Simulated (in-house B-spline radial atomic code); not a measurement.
**Cn⁶²⁺: excited configurations**

How much energy does it take to promote electrons of Cn⁶²⁺ to other shells? Each configuration is solved by itself and compared with the reference.

Method: Dirac-Hartree-Fock, average of configuration, Fermi nucleus, basis-set limit. Code: in-house B-spline radial atomic code version 1.

## 1. The atom as given

```
element       : copernicium (Z = 112)
charge        : +62
electrons     : 50
configuration : [Kr] 4d10 4f4
Hamiltonian   : Dirac-Coulomb
nucleus       : Fermi, rms radius 6.072 fm
```

Outer shells as boxes (Hund's rule):

[Kr] 4d10 4f4
```
[Kr] core
4d [↑↓][↑↓][↑↓][↑↓][↑↓]
4f [↑ ][↑ ][↑ ][↑ ][  ][  ][  ]
```

The boxes draw the filling by Hund's rule, which heavy ions in jj coupling don't follow; these runs average over all states of the configuration.

The configuration is taken from the isoelectronic series, and need not be the lowest at this charge.

The run's settings:

```ini
Z = 112
electrons = 50.0
configuration = [Kr] 4d10 4f4
hamiltonian = dirac
method = hf
spin_polarised = False
nucleus = fermi
rms_radius = 6.071585889341805
mass_number = 285
atomic_mass = 285.177227
speed_of_light = 137.035999084
```

From the earlier run of the reference: total energy -44390.889931 hartree. Levels, eight at most:

| orbital | occupation | energy (eV) | <r> (bohr) |
| --- | --- | --- | --- |
| 3d5/2 | 6 | -9507.66 | 0.1095 |
| 4s1/2 | 2 | -6086.07 | 0.2206 |
| 4p1/2 | 2 | -5844.27 | 0.2153 |
| 4p3/2 | 4 | -4988.72 | 0.2509 |
| 4d3/2 | 4 | -4618.78 | 0.2395 |
| 4d5/2 | 6 | -4472.13 | 0.2487 |
| 4f5/2 | 1.71429 | -4052.03 | 0.2229 |
| 4f7/2 | 2.28571 | -4006.29 | 0.2270 |

## 2. Configuration [Kr] 4d9 4f4 8f1

Changes to the settings of step 1:

```diff
@@ -2,3 +2,3 @@
 electrons = 50.0
-configuration = [Kr] 4d10 4f4
+configuration = [Kr] 4d9 4f4 8f1
 hamiltonian = dirac
```

Main fields of the result record, rounded:

```text
{
  "status": "converged",
  "scf [iteration, energy, orbital gradient]": [
    [1, -44081.7554087, 15.4],
    [2, -44253.1927256, 1.78],
    [3, -44256.9648074, 0.733],
    [4, -44257.6271158, 0.302],
    [5, -44257.7637439, 0.0536],
    [6, -44257.7675649, 0.00055],
    [7, -44257.7675654, 9.96e-06],
    [8, -44257.7675654, 1.12e-07]
  ],
  "energy [hartree]": {"total": -44257.7675654, "kinetic": 64236.812315, "nuclear": -116621.720669, "coulomb": 8649.56743466, "exact_exchange": -522.426646386},
  "breit [hartree]": {"gaunt": 85.98112, "retardation": -8.552112, "frequency_dependence": -2.547738},
  "qed [hartree]": {"uehling": -30.89089, "wichmann_kroll": 1.952033},
  "recoil [hartree]": 0.04286408,
  "orbitals [hartree, bohr; first row names the columns]": [
    ["name", "occ", "eps", "<r>"],
    ["1s1/2", 2.0, -7198.587, 0.0098226],
    ["2s1/2", 2.0, -1571.6847, 0.040252],
    ["2p1/2", 2.0, -1532.7467, 0.031259],
    ["2p3/2", 4.0, -1133.7876, 0.044596],
    ["3s1/2", 2.0, -514.53845, 0.10609],
    ["3p1/2", 2.0, -496.09675, 0.09809],
    ["3p3/2", 4.0, -397.47651, 0.12103],
    ["3d3/2", 4.0, -369.44398, 0.10328],
    ["3d5/2", 6.0, -352.58921, 0.10951],
    ["4s1/2", 2.0, -226.15723, 0.22005],
    ["4p1/2", 2.0, -217.25878, 0.21479],
    ["4p3/2", 4.0, -185.61705, 0.25008],
    ["4d3/2", 3.6, -172.20516, 0.2384],
    ["4d5/2", 5.4, -166.77086, 0.24749],
    ["4f5/2", 1.7143, -151.43386, 0.22178],
    ["4f7/2", 2.2857, -149.73472, 0.22582],
    ["8f5/2", 0.42857, -33.390065, 1.3199],
    ["8f7/2", 0.57143, -33.230567, 1.3268]
  ],
  "sum_r [bohr^k]": {"-1": 1042.153, "1": 8.588603, "2": 3.582838},
  "energy_minus_base [hartree]": 133.122365
}
```

It took 1.5 s on 1 thread, shared host.

energy_minus_base is the energy less that of the reference run.

## 3. Configuration [Kr] 4d10 4f3 8s1

Changes to the settings of step 2:

```diff
@@ -2,3 +2,3 @@
 electrons = 50.0
-configuration = [Kr] 4d9 4f4 8f1
+configuration = [Kr] 4d10 4f3 8s1
 hamiltonian = dirac
```

From the record:

```text
{
  "status": "converged",
  "scf [iteration, energy, orbital gradient]": [
    [1, -44113.4170255, 14.8],
    [2, -44278.7189053, 1.49],
    [3, -44282.2741818, 0.618],
    [4, -44282.9007439, 0.258],
    [5, -44283.0307349, 0.0421],
    [6, -44283.034284, 0.000448],
    [7, -44283.0342843, 1.43e-05],
    [8, -44283.0342843, 1.16e-07]
  ],
  "energy [hartree]": {"total": -44283.0342843, "kinetic": 64278.3415491, "nuclear": -116687.844009, "coulomb": 8652.34072564, "exact_exchange": -525.872549898},
  "breit [hartree]": {"gaunt": 86.14358, "retardation": -8.572793, "frequency_dependence": -2.549272},
  "qed [hartree]": {"uehling": -30.90219, "wichmann_kroll": 1.952669},
  "recoil [hartree]": 0.042931,
  "orbitals [hartree, bohr; first row names the columns]": [
    ["name", "occ", "eps", "<r>"],
    ["1s1/2", 2.0, -7198.0808, 0.0098226],
    ["2s1/2", 2.0, -1571.3866, 0.040257],
    ["2p1/2", 2.0, -1532.3791, 0.031264],
    ["2p3/2", 4.0, -1133.533, 0.044606],
    ["3s1/2", 2.0, -514.67491, 0.10611],
    ["3p1/2", 2.0, -496.18991, 0.098112],
    ["3p3/2", 4.0, -397.61837, 0.12105],
    ["3d3/2", 4.0, -369.54178, 0.10319],
    ["3d5/2", 6.0, -352.70898, 0.1094],
    ["4s1/2", 2.0, -226.32798, 0.21996],
    ["4p1/2", 2.0, -217.45526, 0.21472],
    ["4p3/2", 4.0, -185.76864, 0.24993],
    ["4d3/2", 4.0, -172.22173, 0.23839],
    ["4d5/2", 6.0, -166.77619, 0.24749],
    ["4f5/2", 1.2857, -151.62084, 0.22157],
    ["4f7/2", 1.7143, -149.91521, 0.22561],
    ["8s1/2", 1.0, -39.993241, 1.1831]
  ],
  "sum_r [bohr^k]": {"-1": 1042.744, "1": 8.465261, "2": 3.177401},
  "energy_minus_base [hartree]": 107.855646
}
```

Wall time 1.2 s (1 thread, shared host).

## 4. Run with [Kr] 4d10 4f3 6p1

Changes to the settings of step 3:

```diff
@@ -2,3 +2,3 @@
 electrons = 50.0
-configuration = [Kr] 4d10 4f3 8s1
+configuration = [Kr] 4d10 4f3 6p1
 hamiltonian = dirac
```

From the record:

```text
{
  "status": "converged",
  "scf [iteration, energy, orbital gradient]": [
    [1, -44145.727194, 14.9],
    [2, -44310.0944286, 1.56],
    [3, -44313.7997561, 0.645],
    [4, -44314.4474941, 0.268],
    [5, -44314.5801871, 0.0436],
    [6, -44314.5840006, 0.000455],
    [7, -44314.5840009, 1.26e-05],
    [8, -44314.5840009, 7.17e-08]
  ],
  "energy [hartree]": {"total": -44314.5840009, "kinetic": 64311.2110991, "nuclear": -116790.718892, "coulomb": 8691.11847992, "exact_exchange": -526.19468765},
  "breit [hartree]": {"gaunt": 86.20558, "retardation": -8.582908, "frequency_dependence": -2.554335},
  "qed [hartree]": {"uehling": -30.89264, "wichmann_kroll": 1.952213},
  "recoil [hartree]": 0.04292602,
  "orbitals [hartree, bohr; first row names the columns]": [
    ["name", "occ", "eps", "<r>"],
    ["1s1/2", 2.0, -7197.1183, 0.0098227],
    ["2s1/2", 2.0, -1570.4942, 0.040258],
    ["2p1/2", 2.0, -1531.4818, 0.031264],
    ["2p3/2", 4.0, -1132.6589, 0.044607],
    ["3s1/2", 2.0, -513.86257, 0.10612],
    ["3p1/2", 2.0, -495.38025, 0.098118],
    ["3p3/2", 4.0, -396.82678, 0.12106],
    ["3d3/2", 4.0, -368.73162, 0.10321],
    ["3d5/2", 6.0, -351.90423, 0.10942],
    ["4s1/2", 2.0, -225.60102, 0.22002],
    ["4p1/2", 2.0, -216.73358, 0.21476],
    ["4p3/2", 4.0, -185.06868, 0.25001],
    ["4d3/2", 4.0, -171.50769, 0.2385],
    ["4d5/2", 6.0, -166.06773, 0.24761],
    ["4f5/2", 1.2857, -150.89515, 0.22169],
    ["4f7/2", 1.7143, -149.19189, 0.22574],
    ["6p1/2", 0.33333, -75.937469, 0.61025],
    ["6p3/2", 0.66667, -69.348447, 0.66945]
  ],
  "sum_r [bohr^k]": {"-1": 1043.662, "1": 7.934124, "2": 2.092336},
  "energy_minus_base [hartree]": 76.3059297
}
```

Wall time 1.3 s (1 thread, shared host).

## 5. [Kr] 4d9 4f4 6d1

Changes to the settings of step 4:

```diff
@@ -2,3 +2,3 @@
 electrons = 50.0
-configuration = [Kr] 4d10 4f3 6p1
+configuration = [Kr] 4d9 4f4 6d1
 hamiltonian = dirac
```

From the record:

```text
{
  "status": "converged",
  "scf [iteration, energy, orbital gradient]": [
    [1, -44114.7260068, 15.5],
    [2, -44284.4778309, 1.83],
    [3, -44288.7721795, 0.744],
    [4, -44289.5095177, 0.303],
    [5, -44289.6561018, 0.0566],
    [6, -44289.6608487, 0.000544],
    [7, -44289.6608491, 1.29e-05],
    [8, -44289.6608491, 1.77e-07]
  ],
  "energy [hartree]": {"total": -44289.6608491, "kinetic": 64270.1188549, "nuclear": -116726.098332, "coulomb": 8689.01719657, "exact_exchange": -522.69856907},
  "breit [hartree]": {"gaunt": 86.02159, "retardation": -8.559299, "frequency_dependence": -2.547909},
  "qed [hartree]": {"uehling": -30.89017, "wichmann_kroll": 1.951988},
  "recoil [hartree]": 0.04288668,
  "orbitals [hartree, bohr; first row names the columns]": [
    ["name", "occ", "eps", "<r>"],
    ["1s1/2", 2.0, -7197.6488, 0.0098226],
    ["2s1/2", 2.0, -1570.7737, 0.040253],
    ["2p1/2", 2.0, -1531.8258, 0.03126],
    ["2p3/2", 4.0, -1132.8849, 0.044598],
    ["3s1/2", 2.0, -513.71662, 0.1061],
    ["3p1/2", 2.0, -495.2661, 0.0981],
    ["3p3/2", 4.0, -396.66837, 0.12104],
    ["3d3/2", 4.0, -368.61907, 0.1033],
    ["3d5/2", 6.0, -351.77117, 0.10953],
    ["4s1/2", 2.0, -225.41871, 0.2201],
    ["4p1/2", 2.0, -216.51809, 0.21484],
    ["4p3/2", 4.0, -184.89528, 0.25017],
    ["4d3/2", 3.6, -171.48027, 0.23849],
    ["4d5/2", 5.4, -166.05131, 0.24758],
    ["4f5/2", 1.7143, -150.6968, 0.2219],
    ["4f7/2", 2.2857, -149.0001, 0.22595],
    ["6d3/2", 0.4, -65.922392, 0.67321],
    ["6d5/2", 0.6, -64.708365, 0.68669]
  ],
  "sum_r [bohr^k]": {"-1": 1043.085, "1": 7.948188, "2": 2.1315},
  "energy_minus_base [hartree]": 101.229081
}
```

Wall time 1.4 s (1 thread, shared host).

## 6. Configuration [Kr] 4d9 4f4 6p1

Changes to the settings of step 5:

```diff
@@ -2,3 +2,3 @@
 electrons = 50.0
-configuration = [Kr] 4d9 4f4 6d1
+configuration = [Kr] 4d9 4f4 6p1
 hamiltonian = dirac
```

From the record:

```text
{
  "status": "converged",
  "scf [iteration, energy, orbital gradient]": [
    [1, -44120.9479264, 15.4],
    [2, -44290.951714, 1.78],
    [3, -44295.1226629, 0.729],
    [4, -44295.8421776, 0.297],
    [5, -44295.9864587, 0.0549],
    [6, -44295.9909725, 0.000535],
    [7, -44295.9909729, 1.09e-05],
    [8, -44295.9909729, 8.3e-08]
  ],
  "energy [hartree]": {"total": -44295.990973, "kinetic": 64285.9956252, "nuclear": -116751.317588, "coulomb": 8692.1237278, "exact_exchange": -522.792738345},
  "breit [hartree]": {"gaunt": 86.06673, "retardation": -8.564681, "frequency_dependence": -2.552323},
  "qed [hartree]": {"uehling": -30.89407, "wichmann_kroll": 1.952299},
  "recoil [hartree]": 0.04288531,
  "orbitals [hartree, bohr; first row names the columns]": [
    ["name", "occ", "eps", "<r>"],
    ["1s1/2", 2.0, -7197.4803, 0.0098227],
    ["2s1/2", 2.0, -1570.7031, 0.040253],
    ["2p1/2", 2.0, -1531.7425, 0.03126],
    ["2p3/2", 4.0, -1132.8228, 0.044598],
    ["3s1/2", 2.0, -513.66572, 0.1061],
    ["3p1/2", 2.0, -495.21829, 0.098097],
    ["3p3/2", 4.0, -396.61822, 0.12104],
    ["3d3/2", 4.0, -368.56497, 0.1033],
    ["3d5/2", 6.0, -351.71668, 0.10953],
    ["4s1/2", 2.0, -225.36775, 0.22009],
    ["4p1/2", 2.0, -216.46826, 0.21483],
    ["4p3/2", 4.0, -184.84641, 0.25015],
    ["4d3/2", 3.6, -171.4195, 0.2385],
    ["4d5/2", 5.4, -165.99058, 0.2476],
    ["4f5/2", 1.7143, -150.63842, 0.2219],
    ["4f7/2", 2.2857, -148.94146, 0.22595],
    ["6p1/2", 0.33333, -75.914777, 0.61041],
    ["6p3/2", 0.66667, -69.328771, 0.66961]
  ],
  "sum_r [bohr^k]": {"-1": 1043.31, "1": 7.916766, "2": 2.08245},
  "energy_minus_base [hartree]": 94.8989577
}
```

Wall time 1.3 s (1 thread, shared host).

## 7. All configurations in order

| net move | configuration | energy above the reference (eV) | largest <r> (bohr) |
| --- | --- | --- | --- |
| 4f → 6p | [Kr] 4d10 4f3 6p1 | 2076.39 | 0.669 |
| 4d → 6p | [Kr] 4d9 4f4 6p1 | 2582.33 | 0.670 |
| 4d → 6d | [Kr] 4d9 4f4 6d1 | 2754.58 | 0.687 |
| 4f → 8s | [Kr] 4d10 4f3 8s1 | 2934.90 | 1.18 |
| 4d → 8f | [Kr] 4d9 4f4 8f1 | 3622.44 | 1.33 |

Quantum defects of the promoted electron, δ = n − ζ/√(−2ε) with ζ = 63 and ε its orbital energy in hartree:

| promotion | δ |
| --- | --- |
| 4f → 6p | 0.733 |
| 4d → 6p | 0.733 |
| 4d → 6d | 0.483 |
| 4f → 8s | 0.956 |
| 4d → 8f | 0.280 |

What this shows: The energies run from 2076.39 eV (4f → 6p) to 3622.44 eV (4d → 8f). Of those tabulated, the defect is largest for 8s (0.96) and least for 8f (0.28); at this charge much of the defect is relativistic. Two partly filled shells share a symmetry and can mix in the average, which may lower the energy, for: 4d → 6d; 4d → 8f. These are averages over configurations, without correlation, not spectroscopic levels.
